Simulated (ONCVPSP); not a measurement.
# How the qcut of the p channel shapes an ONCV potential for Pa, part 2 of 3

One potential is built and tested. Then the qcut of the p channel is changed, to learn what it costs or gains.

ONCVPSP 4.0.1; first potential LDA (Perdew-Wang 92), fully relativistic. Step numbers count through all parts.

### 6 Changed: qcut of the p channel (1/bohr) = 4.1

Input file Pa.dat:

```
# ATOM AND REFERENCE CONFIGURATION
# atsym  z   nc   nv     iexc    psfile
  Pa 91.00   13    4  -001012      upf
#
#   n    l    f
    1    0    2.00
    2    0    2.00
    2    1    6.00
    3    0    2.00
    3    1    6.00
    3    2   10.00
    4    0    2.00
    4    1    6.00
    4    2   10.00
    4    3   14.00
    5    0    2.00
    5    1    6.00
    5    2   10.00
    5    3    2.00
    6    0    2.00
    6    1    6.00
    6    2    1.00
#
# PSEUDOPOTENTIAL AND OPTIMIZATION
# lmax
    3
#
#   l,   rc,      ep,       ncon, nbas, qcut
    0    1.80    0.00    4    7    4.00
    1    3.10    0.00    5    8    4.10
    2    2.70    0.00    3    6    3.70
    3    2.15    0.00    4    9    9.10
#
# LOCAL POTENTIAL
# lloc, lpopt,  rc(5),   dvloc0
    4    5    1.30    1.00
#
# VANDERBILT-KLEINMAN-BYLANDER PROJECTORs
# l, nproj, debl
    0    1    3.50
    1    3    2.80
    2    2    0.70
    3    2    1.70
#
# MODEL CORE CHARGE
# icmod, fcfact, rcfact
    3    4.50    1.60
#
# LOG DERIVATIVE ANALYSIS
# epsh1, epsh2, depsh
   -4.00    5.00    0.02
#
# OUTPUT GRID
# rlmax, drl
    6.00    0.01
#
# TEST CONFIGURATIONS
# ncnf
    4
# nvcnf
#   n    l    f
    5
    5    3    2.00
    6    0    2.00
    6    1    6.00
    6    2    1.00
    7    0    2.00
#
    5
    5    3    2.00
    6    0    2.00
    6    1    6.00
    6    2    1.00
    7    0    1.00
#
    4
    5    3    2.00
    6    0    2.00
    6    1    6.00
    6    2    0.00
#
    6
    5    3    2.00
    6    0    2.00
    6    1    6.00
    6    2    1.00
    7    0    1.00
    7    1    1.00
#
```

The run is started by

```console
$ oncvpspr.x < Pa.dat > Pa.out
```

The output, Pa.out (without the consistency checks and plot data):

```text
ONCVPSP  (Optimized Norm-Conservinng Vanderbilt PSeudopotential)
relativistic version 4.0.1

[... all-electron levels as in step 2 ...]

Begin loop to  construct optimized pseudo wave functions
and semi-local pseudopoentials for all angular momenta

Calculating optimized projector #   1

 for l=   0

    Fraction of norm inside rc  0.750203
    Optimizing pswf for qcut=   4.00 a_B^-1,  ecut=   8.00 Ha
    Residual kinetic energy error=  1.64D-02 Ha

    Energy error per electron        Cutoff
         Ha          eV             Ha
         0.01000     0.27211        9.70
         0.00100     0.02721       33.21
         0.00010     0.00272       40.06
         0.00001     0.00027       56.84

WARNING wellstate: moderately localized bound state found for n= 7 l=  1
WARNING scattering state with energy  0.05000000
WARNING will be used for the first projector

   Wellstate for l =  1  n =  8 kap= -2
     eigenvalue =   0.0500
     asymptotic potential =   0.5500
     half-point radius =  7.7422

   Wellstate for l =  1  n = 10 kap= -2
     eigenvalue =   2.8500
     asymptotic potential =   3.3500
     half-point radius =  5.1399

Calculating optimized projector #   1

 for l=   1

    Fraction of norm inside rc  0.952049
    Optimizing pswf for qcut=   4.10 a_B^-1,  ecut=   8.42 Ha
    Residual kinetic energy error=  2.75D-05 Ha

    Energy error per electron        Cutoff
         Ha          eV             Ha
         0.01000     0.27211        3.06
         0.00100     0.02721        4.02
         0.00010     0.00272        6.94
         0.00001     0.00027       16.28

Calculating optimized projector #   2

 for l=   1

    Fraction of norm inside rc  0.128442
    Optimizing pswf for qcut=   4.10 a_B^-1,  ecut=   8.42 Ha
    Residual kinetic energy error=  5.99D-05 Ha

    Energy error per electron        Cutoff
         Ha          eV             Ha
         0.01000     0.27211        2.86
         0.00100     0.02721        4.11
         0.00010     0.00272        7.85
         0.00001     0.00027       18.67

Calculating optimized projector #   3

 for l=   1

    Fraction of norm inside rc  0.119160
    Optimizing pswf for qcut=   4.10 a_B^-1,  ecut=   8.42 Ha
    Residual kinetic energy error=  3.45D-03 Ha

    Energy error per electron        Cutoff
         Ha          eV             Ha
         0.01000     0.27211        7.04
         0.00100     0.02721       14.10
         0.00010     0.00272       30.99
         0.00001     0.00027       35.93

   Wellstate for l =  1  n =  8 kap=  1
     eigenvalue =   1.2715

   Wellstate for l =  1  n = 10 kap=  1
     eigenvalue =   2.8063

Calculating optimized projector #   1

 for l=   1

    Fraction of norm inside rc  0.982130
    Optimizing pswf for qcut=   4.10 a_B^-1,  ecut=   8.42 Ha
    Residual kinetic energy error=  1.54D-06 Ha

    Energy error per electron        Cutoff
         Ha          eV             Ha
         0.01000     0.27211        4.31
         0.00100     0.02721        5.57
         0.00010     0.00272        6.61
         0.00001     0.00027        7.50

Calculating optimized projector #   2

 for l=   1

    Fraction of norm inside rc  0.160189
    Optimizing pswf for qcut=   4.10 a_B^-1,  ecut=   8.42 Ha
    Residual kinetic energy error=  2.09D-05 Ha

    Energy error per electron        Cutoff
         Ha          eV             Ha
         0.01000     0.27211        3.66
         0.00100     0.02721        4.91
         0.00010     0.00272        5.97
         0.00001     0.00027       13.47

Calculating optimized projector #   3

 for l=   1

    Fraction of norm inside rc  0.142095
    Optimizing pswf for qcut=   4.10 a_B^-1,  ecut=   8.42 Ha
    Residual kinetic energy error=  1.60D-03 Ha

    Energy error per electron        Cutoff
         Ha          eV             Ha
         0.01000     0.27211        5.75
         0.00100     0.02721        9.60
         0.00010     0.00272       29.30
         0.00001     0.00027       34.87

   Wellstate for l =  2  n =  7 kap= -3
     eigenvalue =   0.1877
     asymptotic potential =   0.6877
     half-point radius =  4.6184

Calculating optimized projector #   1

 for l=   2

    Fraction of norm inside rc  0.496752
    Optimizing pswf for qcut=   3.70 a_B^-1,  ecut=   6.85 Ha
    Residual kinetic energy error=  6.71D-06 Ha

    Energy error per electron        Cutoff
         Ha          eV             Ha
         0.01000     0.27211        3.22
         0.00100     0.02721        4.36
         0.00010     0.00272        5.27
         0.00001     0.00027        6.66

Calculating optimized projector #   2

 for l=   2

    Fraction of norm inside rc  0.216374
    Optimizing pswf for qcut=   3.70 a_B^-1,  ecut=   6.85 Ha
    Residual kinetic energy error=  2.05D-05 Ha

    Energy error per electron        Cutoff
         Ha          eV             Ha
         0.01000     0.27211        3.54
         0.00100     0.02721        4.65
         0.00010     0.00272        5.69
         0.00001     0.00027       10.14

   Wellstate for l =  2  n =  7 kap=  2
     eigenvalue =   0.1640

Calculating optimized projector #   1

 for l=   2

    Fraction of norm inside rc  0.538700
    Optimizing pswf for qcut=   3.70 a_B^-1,  ecut=   6.85 Ha
    Residual kinetic energy error=  5.85D-06 Ha

    Energy error per electron        Cutoff
         Ha          eV             Ha
         0.01000     0.27211        3.48
         0.00100     0.02721        4.71
         0.00010     0.00272        5.70
         0.00001     0.00027        7.15

Calculating optimized projector #   2

 for l=   2

    Fraction of norm inside rc  0.213366
    Optimizing pswf for qcut=   3.70 a_B^-1,  ecut=   6.85 Ha
    Residual kinetic energy error=  2.70D-05 Ha

    Energy error per electron        Cutoff
         Ha          eV             Ha
         0.01000     0.27211        3.80
         0.00100     0.02721        5.01
         0.00010     0.00272        6.24
         0.00001     0.00027        9.71

   Wellstate for l =  3  n =  7 kap= -4
     eigenvalue =   1.1539
     asymptotic potential =   1.6539
     half-point radius =  4.2846

Calculating optimized projector #   1

 for l=   3

    Fraction of norm inside rc  0.817094
    Optimizing pswf for qcut=   9.10 a_B^-1,  ecut=  41.39 Ha
    Residual kinetic energy error=  3.15D-08 Ha

    Energy error per electron        Cutoff
         Ha          eV             Ha
         0.01000     0.27211       24.03
         0.00100     0.02721       28.77
         0.00010     0.00272       32.47
         0.00001     0.00027       35.65

Calculating optimized projector #   2

 for l=   3

    Fraction of norm inside rc  0.122229
    Optimizing pswf for qcut=   9.10 a_B^-1,  ecut=  41.39 Ha
    Residual kinetic energy error=  2.17D-07 Ha

    Energy error per electron        Cutoff
         Ha          eV             Ha
         0.01000     0.27211       23.90
         0.00100     0.02721       29.37
         0.00010     0.00272       33.52
         0.00001     0.00027       36.95

   Wellstate for l =  3  n =  7 kap=  3
     eigenvalue =   1.1272

Calculating optimized projector #   1

 for l=   3

[... 252 lines left out ...]

ea(ii),et,emin,emax -5.460309E-01 -6.006340E-01 -6.006340E-01 -6.006340E-01
run_config_r: WARNING for fully non-local PS atom,
 WARNING no output for configuration 3

Test configuration 3

   n   l kap    f        eae           eps        diff
   1   0  -1  2.0000-4142.84796981
   2   0  -1  2.0000 -771.19370304
   2   1  -2  4.0000 -610.25937694
   2   1   1  2.0000 -743.43323488
   3   0  -1  2.0000 -194.50209214
   3   1  -2  4.0000 -151.30467788
   3   1   1  2.0000 -181.89561032
   3   2  -3  6.0000 -125.00913283
   3   2   2  4.0000 -131.25288223
   4   0  -1  2.0000  -49.75456625
   4   1  -2  4.0000  -36.16292688
   4   1   1  2.0000  -44.10246543
   4   2  -3  6.0000  -25.66988691
   4   2   2  4.0000  -27.13388294
   4   3  -4  8.0000  -13.42483287
   4   3   3  6.0000  -13.80227476
   5   0  -1  2.0000  -11.60085945
   5   1  -2  4.0000   -7.56502236
   5   1   1  2.0000   -9.42502447
   5   2  -3  6.0000   -4.11515006
   5   2   2  4.0000   -4.38882654
   5   3  -4  1.1429   -0.88199686   -0.88161325    3.84E-04
   5   3   3  0.8571   -0.90977536   -0.90928495    4.90E-04
   6   0  -1  2.0000   -2.49484974   -2.49471007    1.40E-04
   6   1  -2  4.0000   -1.55231127   -1.55331066   -9.99E-04
   6   1   1  2.0000   -1.86619960   -1.86636050   -1.61E-04
   6   2  -3  0.0000   -0.79862678   -0.79862678    0.00E+00
   6   2   2  0.0000   -0.82750907   -0.82750907    0.00E+00

    Total energies and differences
      AE_ref= -2.72875239E+04  AE_tst= -2.72868602E+04  dif=  6.64E-01
      PS_ref= -4.34099970E+01  PS_tst= -4.27457386E+01  dif=  6.64E-01
      PSP excitation error= -6.03E-04

Test configuration 4

psatom_r: WARNING lschvkbb convergence error n,l,kap,iter=   2   0  -1

ea(ii),et,emin,emax -5.460309E-01 -6.006340E-01 -6.006340E-01 -6.006340E-01

psatom_r: WARNING lschvkbb convergence error n,l,kap,iter=   2   0  -1

ea(ii),et,emin,emax -5.460309E-01 -6.006340E-01 -6.006340E-01 -6.006340E-01

psatom_r: WARNING lschvkbb convergence error n,l,kap,iter=   2   0  -1

ea(ii),et,emin,emax -5.460309E-01 -6.006340E-01 -6.006340E-01 -6.006340E-01

psatom_r: WARNING lschvkbb convergence error n,l,kap,iter=   2   0  -1

ea(ii),et,emin,emax -5.460309E-01 -6.006340E-01 -6.006340E-01 -6.006340E-01

psatom_r: WARNING lschvkbb convergence error n,l,kap,iter=   2   0  -1

ea(ii),et,emin,emax -5.460309E-01 -6.006340E-01 -6.006340E-01 -6.006340E-01

psatom_r: WARNING lschvkbb convergence error n,l,kap,iter=   2   0  -1

ea(ii),et,emin,emax -5.460309E-01 -6.006340E-01 -6.006340E-01 -6.006340E-01

psatom_r: WARNING lschvkbb convergence error n,l,kap,iter=   2   0  -1

ea(ii),et,emin,emax -5.460309E-01 -6.006340E-01 -6.006340E-01 -6.006340E-01

psatom_r: WARNING lschvkbb convergence error n,l,kap,iter=   2   0  -1

	
ea(ii),et,emin,emax -5.460309E-01 -6.006340E-01 -6.006340E-01 -6.006340E-01

psatom_r: WARNING lschvkbb convergence error n,l,kap,iter=   2   0  -1

ea(ii),et,emin,emax -5.460309E-01 -6.006340E-01 -6.006340E-01 -6.006340E-01

psatom_r: WARNING lschvkbb convergence error n,l,kap,iter=   2   0  -1

ea(ii),et,emin,emax -5.460309E-01 -6.006340E-01 -6.006340E-01 -6.006340E-01

psatom_r: WARNING lschvkbb convergence error n,l,kap,iter=   2   0  -1

ea(ii),et,emin,emax -5.460309E-01 -6.006340E-01 -6.006340E-01 -6.006340E-01

psatom_r: WARNING lschvkbb convergence error n,l,kap,iter=   2   0  -1

ea(ii),et,emin,emax -5.460309E-01 -6.006340E-01 -6.006340E-01 -6.006340E-01

psatom_r: WARNING lschvkbb convergence error n,l,kap,iter=   2   0  -1

ea(ii),et,emin,emax -5.460309E-01 -6.006340E-01 -6.006340E-01 -6.006340E-01

psatom_r: WARNING lschvkbb convergence error n,l,kap,iter=   2   0  -1

ea(ii),et,emin,emax -5.460309E-01 -6.006340E-01 -6.006340E-01 -6.006340E-01

psatom_r: WARNING lschvkbb convergence error n,l,kap,iter=   2   0  -1

ea(ii),et,emin,emax -5.460309E-01 -6.006340E-01 -6.006340E-01 -6.006340E-01

psatom_r: WARNING lschvkbb convergence error n,l,kap,iter=   2   0  -1

ea(ii),et,emin,emax -5.460309E-01 -6.006340E-01 -6.006340E-01 -6.006340E-01

psatom_r: WARNING lschvkbb convergence error n,l,kap,iter=   2   0  -1

ea(ii),et,emin,emax -5.460309E-01 -6.006340E-01 -6.006340E-01 -6.006340E-01

psatom_r: WARNING lschvkbb convergence error n,l,kap,iter=   2   0  -1

ea(ii),et,emin,emax -5.460309E-01 -6.006340E-01 -6.006340E-01 -6.006340E-01

psatom_r: WARNING lschvkbb convergence error n,l,kap,iter=   2   0  -1

ea(ii),et,emin,emax -5.460309E-01 -6.006340E-01 -6.006340E-01 -6.006340E-01

psatom_r: WARNING lschvkbb convergence error n,l,kap,iter=   2   0  -1

ea(ii),et,emin,emax -5.460309E-01 -6.006340E-01 -6.006340E-01 -6.006340E-01

psatom_r: WARNING lschvkbb convergence error n,l,kap,iter=   2   0  -1

ea(ii),et,emin,emax -5.460309E-01 -6.006340E-01 -6.006340E-01 -6.006340E-01

psatom_r: WARNING lschvkbb convergence error n,l,kap,iter=   2   0  -1

ea(ii),et,emin,emax -5.460309E-01 -6.006340E-01 -6.006340E-01 -6.006340E-01

psatom_r: WARNING lschvkbb convergence error n,l,kap,iter=   2   0  -1

ea(ii),et,emin,emax -5.460309E-01 -6.006340E-01 -6.006340E-01 -6.006340E-01

psatom_r: WARNING lschvkbb convergence error n,l,kap,iter=   2   0  -1

ea(ii),et,emin,emax -5.460309E-01 -6.006340E-01 -6.006340E-01 -6.006340E-01

psatom_r: WARNING lschvkbb convergence error n,l,kap,iter=   2   0  -1

ea(ii),et,emin,emax -5.460309E-01 -6.006340E-01 -6.006340E-01 -6.006340E-01

psatom_r: WARNING lschvkbb convergence error n,l,kap,iter=   2   0  -1

ea(ii),et,emin,emax -5.460309E-01 -6.006340E-01 -6.006340E-01 -6.006340E-01

psatom_r: WARNING lschvkbb convergence error n,l,kap,iter=   2   0  -1

ea(ii),et,emin,emax -5.460309E-01 -6.006340E-01 -6.006340E-01 -6.006340E-01

psatom_r: WARNING lschvkbb convergence error n,l,kap,iter=   2   0  -1

ea(ii),et,emin,emax -5.460309E-01 -6.006340E-01 -6.006340E-01 -6.006340E-01

psatom_r: WARNING lschvkbb convergence error n,l,kap,iter=   2   0  -1

ea(ii),et,emin,emax -5.460309E-01 -6.006340E-01 -6.006340E-01 -6.006340E-01

psatom_r: WARNING lschvkbb convergence error n,l,kap,iter=   2   0  -1

ea(ii),et,emin,emax -5.460309E-01 -6.006340E-01 -6.006340E-01 -6.006340E-01

psatom_r: WARNING lschvkbb convergence error n,l,kap,iter=   2   0  -1

 
ea(ii),et,emin,emax -5.460309E-01 -6.006340E-01 -6.006340E-01 -6.006340E-01

psatom_r: WARNING lschvkbb convergence error n,l,kap,iter=   2   0  -1

!
ea(ii),et,emin,emax -5.460309E-01 -6.006340E-01 -6.006340E-01 -6.006340E-01

psatom_r: WARNING lschvkbb convergence error n,l,kap,iter=   2   0  -1

"
ea(ii),et,emin,emax -5.460309E-01 -5.964111E-01 -5.964111E-01 -5.964111E-01

psatom_r: WARNING lschvkbb convergence error n,l,kap,iter=   2   0  -1

#
ea(ii),et,emin,emax -5.460309E-01 -5.716453E-01 -5.716453E-01 -5.716453E-01

psatom_r: WARNING lschvkbb convergence error n,l,kap,iter=   2   0  -1

$
ea(ii),et,emin,emax -5.460309E-01 -5.470346E-01 -5.470346E-01 -5.470346E-01

psatom_r: WARNING lschvkbb convergence error n,l,kap,iter=   2   0  -1

%
ea(ii),et,emin,emax -5.460309E-01 -5.225873E-01 -5.225873E-01 -5.225873E-01

psatom_r: WARNING lschvkbb convergence error n,l,kap,iter=   2   0  -1

&
ea(ii),et,emin,emax -5.460309E-01 -4.983126E-01 -4.983126E-01 -4.983126E-01

psatom_r: WARNING lschvkbb convergence error n,l,kap,iter=   2   0  -1

'
ea(ii),et,emin,emax -5.460309E-01 -4.914278E-01 -4.914278E-01 -4.914278E-01

psatom_r: WARNING lschvkbb convergence error n,l,kap,iter=   2   0  -1

(
ea(ii),et,emin,emax -5.460309E-01 -4.914278E-01 -4.914278E-01 -4.914278E-01

psatom_r: WARNING lschvkbb convergence error n,l,kap,iter=   4   3  -4

)
ea(ii),et,emin,emax -9.085427E-02 -8.176884E-02 -8.176884E-02 -8.176884E-02

psatom_r: WARNING lschvkbb convergence error n,l,kap,iter=   2   0  -1

)
ea(ii),et,emin,emax -5.460309E-01 -4.914278E-01 -4.914278E-01 -4.914278E-01

psatom_r: WARNING lschvkbb convergence error n,l,kap,iter=   4   3  -4

*
ea(ii),et,emin,emax -9.085427E-02 -8.176884E-02 -8.176884E-02 -8.176884E-02

psatom_r: WARNING lschvkbb convergence error n,l,kap,iter=   1   0  -1

*
ea(ii),et,emin,emax -1.663204E+00 -1.496884E+00 -1.496884E+00 -1.496884E+00

psatom_r: WARNING lschvkbb convergence error n,l,kap,iter=   2   1  -2

*
ea(ii),et,emin,emax -7.960743E-01 -7.164668E-01 -7.164668E-01 -7.164668E-01

psatom_r: WARNING lschvkbb convergence error n,l,kap,iter=   3   2  -3

*
ea(ii),et,emin,emax -1.740553E-01 -1.566498E-01 -1.566498E-01 -1.566498E-01

psatom_r: WARNING lschvkbb convergence error n,l,kap,iter=   2   0  -1

*
ea(ii),et,emin,emax -5.460309E-01 -4.914278E-01 -4.914278E-01 -4.914278E-01

psatom_r: WARNING lschvkbb convergence error n,l,kap,iter=   3   1  -2

*
ea(ii),et,emin,emax -1.172312E-01 -1.055081E-01 -1.055081E-01 -1.055081E-01
run_config_r: WARNING for fully non-local PS atom,
 WARNING no output for configuration 5
```

Run time: 7.8 s. Hardware: 1 thread, shared host.

The projector energies used in the p channel were -1.222, 0.050, 2.850 Ha (j = l + 1/2); the program set a typed value aside.

3 tests gave no usable energy difference (5f2 6s2 6p6 6d1 7s2; 5f2 6s2 6p6 6d1 7s1; 5f2 6s2 6p6 6d1 7s1 7p1).

Energies count from the reference configuration 5f2 6s2 6p6 6d1; the error is all-electron less pseudo.

```tsv
valence configuration	charge	ΔE all-electron (eV)	error AE − PS (meV)
5f2 6s2 6p6 6d0	+3	18.059	-16
```

Compared with the first run, the loose cutoff stays at 33 Ha, the largest error in the tests that it solved is -16 meV (5f2 6s2 6p6 6d0) and a bound ghost remains (s).

(Part 2 of 3 ends here.)
